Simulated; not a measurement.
**ZrSnTe: from a guess to a relaxed structure**

Aim: relax a trial structure of ZrSnTe and see where it ends.

Program: an electronic-structure code. Level of theory: DFT PBE, scalar-relativistic, plane waves, PAW. These are calculated values, not measurements.

## 1. The structure to begin with

The structure is tetragonal, space group P4/mmm (No. 123). Conventional cell: a = 4.204 Å, b = 4.204 Å, c = 5.493 Å, α = 90.00°, β = 90.00°, γ = 90.00°. Zr (site symmetry 4/mmm) has 2 Sn at 2.75 Å and 4 Te at 2.97 Å in its first shell of neighbours. Sn (site symmetry 4/mmm) has 2 Zr at 2.75 Å in its first shell of neighbours. Te (site symmetry 4/mmm) is surrounded by 4 Zr at 2.97 Å.

As a file:

```cif
data_structure
_symmetry_space_group_name_H-M 'P 1'
_symmetry_Int_Tables_number 1
_cell_length_a 4.2042
_cell_length_b 4.2042
_cell_length_c 5.4927
_cell_angle_alpha 90.000
_cell_angle_beta 90.000
_cell_angle_gamma 90.000
_cell_volume 97.09
loop_
_atom_site_label
_atom_site_type_symbol
_atom_site_fract_x
_atom_site_fract_y
_atom_site_fract_z
_atom_site_occupancy
Zr1 Zr 0.00000 0.00000 0.50000 1
Sn1 Sn 0.00000 0.00000 0.00000 1
Te1 Te 0.50000 0.50000 0.50000 1
```

The cell is invented: random cell by space group and Wyckoff sites (P4/mmm, No. 123). The dimensions are guesses.

## 2. Probe: one point on a coarse mesh

input.yaml

```yaml
crystal:
  lattice:
    - [4.20424722, 0.0, 0.0]
    - [0.0, 4.20424722, 0.0]
    - [0.0, 0.0, 5.49271927]
  atoms:
    - { symbol: Zr, position: [0.0, 0.0, 0.5] }
    - { symbol: Sn, position: [0.0, 0.0, 0.0] }
    - { symbol: Te, position: [0.5, 0.5, 0.5] }
basis:
  ecutwfc: 420
kpoints:
  mp_grid: { grid: [4, 4, 4] }
hamiltonian:
  xc: pbe
scf:
  occupations: { method: gaussian, width: 0.1 }
  lower_state_search: "off"
output:
  forces: true
  stress: true
  eigenvalues: true
```

Started as:

```sh
dft run input.yaml --threads 1 --pin off --max-ram 2560MiB --backend cpu --events-out ev --progress --plain --runs-dir out
```

Log, shortened:

```text
Warning: RAYON_NUM_THREADS=1 ignored (pool sized by the plan → 1); use --threads N
[...]
Pseudopotentials: kind: paw
Pseudopotential: Zr, paw, valence charge 12, recommended cutoff 420 eV (normal), Zr.paw
Pseudopotential: Sn, paw, valence charge 14, recommended cutoff 420 eV (normal), Sn.paw
Pseudopotential: Te, paw, valence charge 16, recommended cutoff 420 eV (normal), Te.paw
Functional definition: PBE
[...]
Crystal: 3 atoms, lattice volume = 97.088 Å³
Basis set: ecut = 420 eV, 1863 PW (Γ), exchange–correlation on 60×60×80 points (8 copies of the dense FFT grid, shifted against one another)
Bands: 26, of which v1, the nominal top of the filled ones, is band 21 counted from 1 (20 counted from 0)
Symmetry: 16 space group operations
Space group: P4/mmm (ITA 123), of the structure as read, at distance tolerance 4.6e-5 Å
k-points: 18 of 64
[...]
SCF iter   1: F=—  HF=-17188.034054 eV  |F-HF|=—  |Δ(HF+E_count)|=         —  Δρ=4.16e-3  dr2=3.97e-2  ethr=1.77e-3  ⟨swp⟩=6.0  Hψ=2149  notcnv=0
[...]
SCF iter   7: F=-17188.029804 eV  HF=-17188.029804 eV  |F-HF|=1.67e-8  |Δ(HF+E_count)|=   3.29e-8  Δρ=4.81e-6  dr2=2.80e-8  ethr=2.38e-10  ⟨swp⟩=7.7  Hψ=2170  notcnv=0
[...]
SCF converged after 7 iterations
Free energy (F): -17188.029804 eV
[...]
E sigma→0 (E₀):  -17188.017896 eV
Entropy (-TS):   -0.023815 eV (-7.938 meV/atom)
Fermi energy:    9.080913 eV
[...]
--- Forces (eV/Å), atoms counted from 1 ---
  atom   1  Zr    -0.00000000    -0.00000000     0.00000000
  atom   2  Sn    -0.00000000     0.00000000     0.00000000
  atom   3  Te     0.00000000     0.00000000     0.00000000
[...]
--- Stress (GPa, compression-positive) ---
       -3.807378       0.000000       0.000000
        0.000000      -3.807378       0.000000
        0.000000       0.000000       8.992264
  P = ⅓ Tr σ = 0.4592 GPa (4.592 kbar)
--- Band table (eV; the first three rows and the last of 18) ---
  k-point 0: bands = ["-40.4560", "-28.1649", "-28.1643", "-28.1463", "-28.1463", "-28.1371", "-18.5789", "-18.5789", "-18.3950", "-12.2691", "-12.2552", "-12.2007", "-12.1548", "-12.1548", "-2.9814", "1.6577", "5.8161", "7.0131", "7.0131", "7.8374", "9.4244", "9.8032", "9.8032", [...]
[...]
```

Wall time 2.9 s (1 thread of Arm Neoverse V1, shared host); peak memory 0.38 GiB.

Read-out: pressure 0.5 GPa, largest force 0.00 eV/Å, gap on this mesh none (metal). A guess like this is first relaxed loosely on the coarse mesh.

## 3. A loose first relaxation

input.yaml: that of step 2 with these lines changed.

```diff
@@ -22 +22,6 @@
   eigenvalues: true
+relax:
+  adjacent_minimum: "off"
+  f_tol: 0.04
+  max_steps: 70
+  cell: { stress_tol: 0.4 }
```

Started as:

```sh
dft run input.yaml --threads 1 --pin off --max-ram 2560MiB --backend cpu --events-out ev --progress --plain --runs-dir out
```

Log:

```text
Warning: RAYON_NUM_THREADS=1 ignored (pool sized by the plan → 1); use --threads N
Engine: dft, aarch64-unknown-linux-gnu
Pseudopotentials: kind: paw
Pseudopotential: Zr, paw, valence charge 12, recommended cutoff 420 eV (normal), Zr.paw
Pseudopotential: Sn, paw, valence charge 14, recommended cutoff 420 eV (normal), Sn.paw
Pseudopotential: Te, paw, valence charge 16, recommended cutoff 420 eV (normal), Te.paw
Functional definition: PBE
  parameter kappa = 0.804
  parameter beta = 0.06672455060314922
  exchange = pbe_x(kappa = kappa, mu = beta*pi^2/3)
  correlation = pbe_c(beta = beta)
Crystal: 3 atoms, lattice volume = 97.088 Å³
Basis set: ecut = 420 eV, 1863 PW (Γ), exchange–correlation on 60×60×80 points (8 copies of the dense FFT grid, shifted against one another)
Bands: 26, of which v1, the nominal top of the filled ones, is band 21 counted from 1 (20 counted from 0)
Symmetry: 16 space group operations
Space group: P4/mmm (ITA 123), of the structure as read, at distance tolerance 4.6e-5 Å
k-points: 18 of 64
Non-local potential: Zr, projectors of the file, l = 0: 3, l = 1: 2, l = 2: 2, l = 3: 2
Non-local potential: Sn, projectors of the file, l = 0: 2, l = 1: 2, l = 2: 2, l = 3: 2
Non-local potential: Te, projectors of the file, l = 0: 2, l = 1: 2, l = 2: 2, l = 3: 2
PAW form: soft (Blöchl's): semilocal exchange-correlation on the pseudo side does not see the compensation charge
PAW one-centre angular grid: Zr, 590 points (default); XC on 64 Gauss nodes
PAW one-centre angular grid: Sn, 590 points (default); XC on 64 Gauss nodes
PAW one-centre angular grid: Te, 590 points (default); XC on 64 Gauss nodes
Initial density: superposition of atomic densities (neutral atoms: chi_scale 0, normalization atom), corrected by the library's trained network
Initial wavefunctions: pseudopotential atomic-orbital guess
Functional: x = pbe(κ = 0.804, μ = 0.2195149727645171), c = pbe(β = 0.06672455060314922)
SCF iter   1: F=—  HF=-17188.034054 eV  |F-HF|=—  |Δ(HF+E_count)|=         —  Δρ=4.16e-3  dr2=3.97e-2  ethr=1.77e-3  ⟨swp⟩=6.0  Hψ=2149  notcnv=0
preconditioner: auto → LDOS  [metal: Δε(μ)=0.024 eV  Ē_g=6.023 eV  σ=0.100 eV  W_gap=0.13  n_scr=20 (ndim 8)  ℏωp=14.1 eV  f_vac=0.025  D(μ)=5.27/eV (n_scr^D=48)  β→1.0]
SCF iter   2: F=—  HF=-17188.029779 eV  |F-HF|=—  |Δ(HF+E_count)|=   4.28e-3  Δρ=1.25e-3  dr2=1.81e-3  ethr=9.45e-5  ⟨swp⟩=1.6  Hψ=631  notcnv=0
SCF iter   3: F=—  HF=-17188.029864 eV  |F-HF|=—  |Δ(HF+E_count)|=   8.52e-5  Δρ=4.95e-4  dr2=3.85e-4  ethr=4.32e-6  ⟨swp⟩=2.3  Hψ=752  notcnv=0
SCF iter   4: F=—  HF=-17188.029835 eV  |F-HF|=—  |Δ(HF+E_count)|=   2.92e-5  Δρ=2.39e-4  dr2=8.02e-5  ethr=9.17e-7  ⟨swp⟩=2.0  Hψ=682  notcnv=0
SCF iter   5: F=—  HF=-17188.029803 eV  |F-HF|=—  |Δ(HF+E_count)|=   3.12e-5  Δρ=5.91e-5  dr2=4.55e-6  ethr=1.91e-7  ⟨swp⟩=2.0  Hψ=678  notcnv=0
SCF iter   6: F=—  HF=-17188.029804 eV  |F-HF|=—  |Δ(HF+E_count)|=   4.43e-7  Δρ=1.38e-5  dr2=2.53e-7  ethr=1.08e-8  ⟨swp⟩=2.0  Hψ=714  notcnv=0
SCF iter   7: F=-17188.029804 eV  HF=-17188.029804 eV  |F-HF|=1.67e-8  |Δ(HF+E_count)|=   3.29e-8  Δρ=4.81e-6  dr2=2.80e-8  ethr=2.38e-10  ⟨swp⟩=7.7  Hψ=2170  notcnv=0
SCF 1 converged in 7 iterations: F = -17188.029804 eV  dr2 = 2.80e-8
relax step   1: F+E_penalty+E_count = -17188.02980380 eV  Δ(F+E_penalty+E_count) = +0.000e0 eV  max|allowed force component| = 1.513e-29 eV/Å  Δτ_max = 0.0000 Å  P = +0.459 GPa  Ω = 97.088 Å³  (7 SCF iters, dr2 threshold 1.00e-7 eV, accepted)
Crystal: 3 atoms, lattice volume = 96.682 Å³
Basis set: ecut = 420 eV, 1891 PW (Γ), exchange–correlation on 60×60×80 points (8 copies of the dense FFT grid, shifted against one another)
Initial density: handed on by an earlier stage of this run
Initial wavefunctions: those handed on with the density
iter 1 solved again at ethr=2.91e-4 eV; its pass at ethr=3.10e-3 eV (dr2=1.22e-1 eV) is discarded
SCF iter   1: F=—  HF=-17188.326000 eV  |F-HF|=—  |Δ(HF+E_count)|=         —  Δρ=8.12e-3  dr2=1.23e-1  ethr=2.91e-4  ⟨swp⟩=1.1  Hψ=2847  notcnv=0
preconditioner: auto → LDOS  [metal: Δε(μ)=0.064 eV  Ē_g=6.117 eV  σ=0.100 eV  W_gap=0.35  n_scr=20 (ndim 8)  ℏωp=14.1 eV  f_vac=0.027  D(μ)=2.59/eV (n_scr^D=20)  β→1.0]
SCF iter   2: F=—  HF=-17188.297735 eV  |F-HF|=—  |Δ(HF+E_count)|=   2.83e-2  Δρ=5.03e-3  dr2=2.35e-2  ethr=2.91e-4  ⟨swp⟩=2.1  Hψ=901  notcnv=0
SCF iter   3: F=—  HF=-17188.294153 eV  |F-HF|=—  |Δ(HF+E_count)|=   3.58e-3  Δρ=8.32e-4  dr2=1.45e-3  ethr=5.59e-5  ⟨swp⟩=2.1  Hψ=793  notcnv=0
SCF iter   4: F=—  HF=-17188.293999 eV  |F-HF|=—  |Δ(HF+E_count)|=   1.54e-4  Δρ=2.73e-4  dr2=1.01e-4  ethr=3.45e-6  ⟨swp⟩=2.1  Hψ=589  notcnv=0
SCF iter   5: F=—  HF=-17188.293998 eV  |F-HF|=—  |Δ(HF+E_count)|=   8.75e-7  Δρ=1.13e-4  dr2=1.72e-5  ethr=2.41e-7  ⟨swp⟩=1.6  Hψ=491  notcnv=0
SCF iter   6: F=—  HF=-17188.293996 eV  |F-HF|=—  |Δ(HF+E_count)|=   1.61e-6  Δρ=1.98e-5  dr2=3.76e-7  ethr=4.11e-8  ⟨swp⟩=3.0  Hψ=879  notcnv=0
SCF iter   7: F=-17188.293996 eV  HF=-17188.293996 eV  |F-HF|=6.10e-8  |Δ(HF+E_count)|=   6.64e-8  Δρ=7.62e-6  dr2=1.12e-7  ethr=7.14e-10  ⟨swp⟩=6.4  Hψ=1942  notcnv=0
SCF 2 converged in 7 iterations: F = -17188.293996 eV  dr2 = 1.12e-7
relax step   2: F+E_penalty+E_count = -17188.29399602 eV  Δ(F+E_penalty+E_count) = -2.642e-1 eV  max|allowed force component| = 3.399e-28 eV/Å  Δτ_max = 0.0000 Å  P = -0.237 GPa  Ω = 96.682 Å³  energy of the carried Pulay correction = -1.656e-5 eV  (7 SCF iters, dr2 threshold 3.00e-7 eV, accepted)
Crystal: 3 atoms, lattice volume = 93.355 Å³
Basis set: ecut = 420 eV, 1819 PW (Γ), exchange–correlation on 60×60×80 points (8 copies of the dense FFT grid, shifted against one another)
iter 1 solved again at ethr=3.99e-4 eV; its pass at ethr=3.10e-3 eV (dr2=1.68e-1 eV) is discarded
SCF iter   1: F=—  HF=-17188.352208 eV  |F-HF|=—  |Δ(HF+E_count)|=         —  Δρ=7.10e-3  dr2=1.71e-1  ethr=3.99e-4  ⟨swp⟩=1.0  Hψ=2655  notcnv=0
preconditioner: auto → LDOS  [metal: Δε(μ)=0.098 eV  Ē_g=6.272 eV  σ=0.100 eV  W_gap=0.50  n_scr=20 (ndim 8)  ℏωp=14.4 eV  f_vac=0.022  D(μ)=2.29/eV (n_scr^D=14)  β→1.0]
SCF iter   2: F=—  HF=-17188.335933 eV  |F-HF|=—  |Δ(HF+E_count)|=   1.63e-2  Δρ=6.13e-3  dr2=1.03e-1  ethr=3.99e-4  ⟨swp⟩=2.0  Hψ=677  notcnv=0
SCF iter   3: F=—  HF=-17188.325348 eV  |F-HF|=—  |Δ(HF+E_count)|=   1.06e-2  Δρ=8.63e-4  dr2=2.60e-3  ethr=2.46e-4  ⟨swp⟩=1.0  Hψ=596  notcnv=0
SCF iter   4: F=—  HF=-17188.325139 eV  |F-HF|=—  |Δ(HF+E_count)|=   2.08e-4  Δρ=1.76e-4  dr2=2.53e-5  ethr=6.20e-6  ⟨swp⟩=1.2  Hψ=482  notcnv=0
SCF iter   5: F=—  HF=-17188.325152 eV  |F-HF|=—  |Δ(HF+E_count)|=   1.30e-5  Δρ=1.13e-4  dr2=2.69e-5  ethr=6.03e-8  ⟨swp⟩=2.8  Hψ=819  notcnv=0
SCF iter   6: F=—  HF=-17188.325151 eV  |F-HF|=—  |Δ(HF+E_count)|=   1.39e-6  Δρ=2.81e-5  dr2=1.27e-6  ethr=6.03e-8  ⟨swp⟩=1.1  Hψ=464  notcnv=0
SCF iter   7: F=—  HF=-17188.325151 eV  |F-HF|=—  |Δ(HF+E_count)|=   2.29e-7  Δρ=9.38e-6  dr2=3.12e-7  ethr=7.14e-10  ⟨swp⟩=7.4  Hψ=2194  notcnv=0
SCF iter   8: F=-17188.325151 eV  HF=-17188.325151 eV  |F-HF|=5.62e-9  |Δ(HF+E_count)|=   1.78e-8  Δρ=2.59e-6  dr2=8.75e-9  ethr=7.14e-10  ⟨swp⟩=4.0  Hψ=1396  notcnv=0
SCF 3 converged in 8 iterations: F = -17188.325151 eV  dr2 = 8.75e-9
relax step   3: F+E_penalty+E_count = -17188.32515064 eV  Δ(F+E_penalty+E_count) = -3.115e-2 eV  max|allowed force component| = 7.560e-31 eV/Å  Δτ_max = 0.0000 Å  P = +1.938 GPa  Ω = 93.355 Å³  energy of the carried Pulay correction = +3.997e-4 eV  (8 SCF iters, dr2 threshold 3.00e-7 eV, accepted)
Crystal: 3 atoms, lattice volume = 96.494 Å³
Basis set: ecut = 420 eV, 1875 PW (Γ), exchange–correlation on 60×60×80 points (8 copies of the dense FFT grid, shifted against one another)
iter 1 solved again at ethr=2.90e-4 eV; its pass at ethr=3.10e-3 eV (dr2=1.22e-1 eV) is discarded
SCF iter   1: F=—  HF=-17188.356669 eV  |F-HF|=—  |Δ(HF+E_count)|=         —  Δρ=5.29e-3  dr2=1.22e-1  ethr=2.90e-4  ⟨swp⟩=1.0  Hψ=2847  notcnv=0
preconditioner: auto → LDOS  [metal: Δε(μ)=0.012 eV  Ē_g=6.167 eV  σ=0.100 eV  W_gap=0.07  n_scr=20 (ndim 8)  ℏωp=14.1 eV  f_vac=0.028  D(μ)=4.48/eV (n_scr^D=36)  β→1.0]
SCF iter   2: F=—  HF=-17188.344122 eV  |F-HF|=—  |Δ(HF+E_count)|=   1.25e-2  Δρ=1.60e-3  dr2=3.04e-3  ethr=2.90e-4  ⟨swp⟩=1.7  Hψ=498  notcnv=0
SCF iter   3: F=—  HF=-17188.343994 eV  |F-HF|=—  |Δ(HF+E_count)|=   1.28e-4  Δρ=4.95e-4  dr2=6.85e-4  ethr=7.24e-6  ⟨swp⟩=2.0  Hψ=590  notcnv=0
SCF iter   4: F=—  HF=-17188.343943 eV  |F-HF|=—  |Δ(HF+E_count)|=   5.07e-5  Δρ=2.00e-4  dr2=8.04e-5  ethr=1.63e-6  ⟨swp⟩=1.7  Hψ=484  notcnv=0
SCF iter   5: F=—  HF=-17188.343951 eV  |F-HF|=—  |Δ(HF+E_count)|=   7.95e-6  Δρ=5.21e-5  dr2=5.86e-6  ethr=1.92e-7  ⟨swp⟩=1.9  Hψ=658  notcnv=0
SCF iter   6: F=-17188.343951 eV  HF=-17188.343951 eV  |F-HF|=2.37e-9  |Δ(HF+E_count)|=   5.17e-7  Δρ=6.57e-6  dr2=4.80e-8  ethr=7.14e-10  ⟨swp⟩=5.2  Hψ=2335  notcnv=0
SCF 4 converged in 6 iterations: F = -17188.343951 eV  dr2 = 4.80e-8
relax step   4: F+E_penalty+E_count = -17188.34395093 eV  Δ(F+E_penalty+E_count) = -1.880e-2 eV  max|allowed force component| = 1.972e-31 eV/Å  Δτ_max = 0.0000 Å  P = -0.119 GPa  Ω = 96.494 Å³  energy of the carried Pulay correction = -3.437e-5 eV  (6 SCF iters, dr2 threshold 3.00e-7 eV, accepted)
Basis set: ecut = 420 eV, 1875 PW (Γ), exchange–correlation on 54×54×80 points (8 copies of the dense FFT grid, shifted against one another)
Initial wavefunctions: pseudopotential atomic-orbital guess (no wavefunctions were taken with the density)
iter 1 solved again at ethr=2.07e-7 eV; its pass at ethr=3.10e-3 eV (dr2=8.70e-5 eV) is discarded
SCF iter   1: F=—  HF=-17188.343560 eV  |F-HF|=—  |Δ(HF+E_count)|=         —  Δρ=1.62e-4  dr2=1.04e-6  ethr=2.07e-7  ⟨swp⟩=3.3  Hψ=3398  notcnv=0
preconditioner: auto → LDOS  [metal: Δε(μ)=0.106 eV  Ē_g=6.116 eV  σ=0.100 eV  W_gap=0.48  n_scr=20 (ndim 8)  ℏωp=14.1 eV  f_vac=0.026  D(μ)=4.32/eV (n_scr^D=36)  β→1.0]
SCF iter   2: F=—  HF=-17188.344038 eV  |F-HF|=—  |Δ(HF+E_count)|=   4.78e-4  Δρ=8.65e-6  dr2=1.93e-7  ethr=2.47e-9  ⟨swp⟩=2.0  Hψ=813  notcnv=0
SCF iter   3: F=—  HF=-17188.344038 eV  |F-HF|=—  |Δ(HF+E_count)|=   1.53e-8  Δρ=2.77e-6  dr2=6.30e-9  ethr=4.60e-10  ⟨swp⟩=2.0  Hψ=571  notcnv=0
SCF iter   4: F=—  HF=-17188.344038 eV  |F-HF|=—  |Δ(HF+E_count)|=   3.85e-9  Δρ=1.18e-6  dr2=3.53e-9  ethr=4.57e-12  ⟨swp⟩=6.2  Hψ=2047  notcnv=0
SCF iter   5: F=-17188.344038 eV  HF=-17188.344038 eV  |F-HF|=7.64e-11  |Δ(HF+E_count)|=  1.86e-10  Δρ=4.08e-7  dr2=2.54e-10  ethr=4.57e-12  ⟨swp⟩=2.7  Hψ=1693  notcnv=0
SCF 5 converged in 5 iterations: F = -17188.344038 eV  dr2 = 2.54e-10
relax step   5: F+E_penalty+E_count = -17188.34403810 eV  Δ(F+E_penalty+E_count) = -8.717e-5 eV  max|allowed force component| = 2.104e-30 eV/Å  Δτ_max = 0.0000 Å  P = -0.121 GPa  Ω = 96.494 Å³  stress off target by 2.62e-1 GPa  SCF on the basis re-selected at this cell (its energy is not comparable with the rows above)  (5 SCF iters)
basis re-selected at this cell: Δ(F+E_penalty+E_count) = -8.717e-5 eV, ΔP = -0.003 GPa vs the last step (what re-selecting the basis moved, of the pressure what is left beyond the Pulay correction that the steps carried, after the strain that the cell walked since its last selection, with what the two solves' SCF thresholds leave and, on support functions, any second-order correction that the steps lacked; it is no measure of the basis error at this ecutwfc). The dense FFT grid was sized anew with the basis: this SCF ran on 27×27×40 points, the steps before it on 30×30×40, so part of this shift can come from that change (see relax.cell in the input reference). This SCF's stress stands 2.62e-1 GPa from its target on what of the cell is left free (relax.cell.stress_tol is 4.00e-1 GPa) and its largest allowed force component is 2.10e-30 eV/Å (relax.f_tol is 4.00e-2 eV/Å): within both
SCF converged after 5 iterations
Free energy (F): -17188.344038 eV
Harris-Foulkes:  -17188.344038 eV  (|F-HF|=7.64e-11)
Internal energy: -17188.322436 eV  (E = F + TS)
E sigma→0 (E₀):  -17188.333237 eV
Entropy (-TS):   -0.021602 eV (-7.201 meV/atom)
Fermi energy:    9.172250 eV
--- Per-component energies (eV) ---
  E_band       = -528.519420
  E_kinetic    = 698.641074
  E_local      = -3360.100776  (includes V_loc(G=0)·N_el)
  E_nonlocal   = -262.238857
  E_hartree    = 1799.859030
  E_xc         = -667.595992
  E_vxc        = -389.827450  (∫ρ·V_xc dr)
  E_paw        = -11752.137687  (= ΣΔE_a)
  E_vpaw       = -814.712037  (= ΣTr[D̂ρ^β])
  E_aug_tail   = -0.000155  (compensation charges beyond the density's cutoff)
  E_ewald      = -3644.749073
  E_smearing   = -0.021602  (= −TS)
  E_closure    = -0.000000  (closes the sum)
  Σ components = -17188.344038   (vs F -17188.344038, Δ=0.00e0)
--- Forces (eV/Å), atoms counted from 1 ---
  atom   1  Zr     0.00000000     0.00000000     0.00000000
  atom   2  Sn     0.00000000     0.00000000     0.00000000
  atom   3  Te     0.00000000    -0.00000000     0.00000000
  max |Σ_I F_I| component: 3.16e-30 eV/Å
--- Stress (GPa, compression-positive) ---
       -0.261952       0.000000       0.000000
        0.000000      -0.261952       0.000000
        0.000000       0.000000       0.160176
  P = ⅓ Tr σ = -0.1212 GPa (-1.212 kbar)
--- Band table (eV; the first three rows and the last of 18) ---
  k-point 0: bands = ["-40.4273", "-28.0965", "-28.0902", "-28.0711", "-28.0711", "-28.0496", "-18.5275", "-18.5275", "-18.3719", "-12.2529", "-12.2324", "-12.0951", "-12.0917", "-12.0917", "-3.1760", "1.7556", "5.4942", "7.3350", "7.3350", "7.6243", "9.4855", "9.9840", "9.9840", "10.6762", "11.0764", "11.7535"]
  k-point 1: bands = ["-40.4273", "-28.0965", "-28.0902", "-28.0711", "-28.0711", "-28.0496", "-18.5276", "-18.5276", "-18.3780", "-12.2529", "-12.2324", "-12.0910", "-12.0910", "-12.0819", "-3.1522", "1.7046", "5.8386", "7.3759", "7.3759", "7.6343", "8.7216", "9.4857", "9.5746", "9.5746", "11.8248", "12.3806"]
  k-point 2: bands = ["-40.4272", "-28.0965", "-28.0902", "-28.0711", "-28.0711", "-28.0496", "-18.5278", "-18.5278", "-18.3842", "-12.2529", "-12.2324", "-12.0902", "-12.0902", "-12.0688", "-3.1280", "1.6543", "6.6787", "7.1788", "7.4228", "7.4228", "7.6443", "9.2762", "9.2762", "9.4859", "11.8832", "12.9324"]
  k-point 17: bands = ["-40.4225", "-28.0957", "-28.0876", "-28.0719", "-28.0719", "-28.0431", "-18.5831", "-18.5831", "-18.3741", "-12.2445", "-12.2191", "-12.0961", "-12.0961", "-12.0567", "-2.4153", "3.4536", "5.3028", "5.3028", "7.0499", "7.1911", "7.1911", "7.2950", "10.7853", "11.0718", "11.0718", "11.1736"]
--- Relaxed structure (4 steps of the walk, 4 accepted, 1 SCFs on fresh bases) ---
  F+E_penalty+E_count = -17188.34403810 eV   max|allowed force component| = 2.104e-30 eV/Å   (the final SCF, on the basis selected at the relaxed cell)
  cell:  # Å, volume = 96.4940 Å³
    - [4.0363581361326615, -3.5234714933204266e-33, 0.0]
    - [-1.4093885973281706e-33, 4.0363581361326615, 0.0]
    - [0.0, 0.0, 5.922715541354612]
  atoms:
    - { symbol: Zr, position: [1.5508306223155334e-36, -1.0736519692953701e-36, 0.5] }
    - { symbol: Sn, position: [-4.1753132139264394e-36, -1.07365196929537e-36, 0.0] }
    - { symbol: Te, position: [0.5, 0.5, 0.5] }
```

Run time: 17 s. Hardware: 1 thread of Arm Neoverse V1, shared host; peak memory 0.4 GiB.

Step by step:

```csv
step,energy from step 1 (eV/cell),largest force component (eV/Å),pressure (GPa),volume (Å³)
1,0.0000,0.0000,0.46,97.09
2,-0.2642,0.0000,-0.24,96.68
3,-0.2953,0.0000,1.94,93.35
4,-0.3141,0.0000,-0.12,96.49
5,-0.3142,0.0000,-0.12,96.49
```

Step 1 is the start. Step 5 repeats the geometry before it on a plane-wave basis chosen anew for that cell, so its energy need not be comparable with the rows above.

|  | before | after | change |
| --- | --- | --- | --- |
| a (Å) | 4.204 | 4.036 | -4.0 % |
| b (Å) | 4.204 | 4.036 | -4.0 % |
| c (Å) | 5.493 | 5.923 | +7.8 % |
| volume (Å³/atom) | 32.36 | 32.16 | -0.6 % |
| shortest distance (Å) | 2.746 | 2.854 | +3.9 % |
| space group (0.01 Å) | P4/mmm | P4/mmm | same |

Forces and stress were held to the start's 16 operations: a distortion of lower symmetry was not tested.

[end of part 1 of 2]
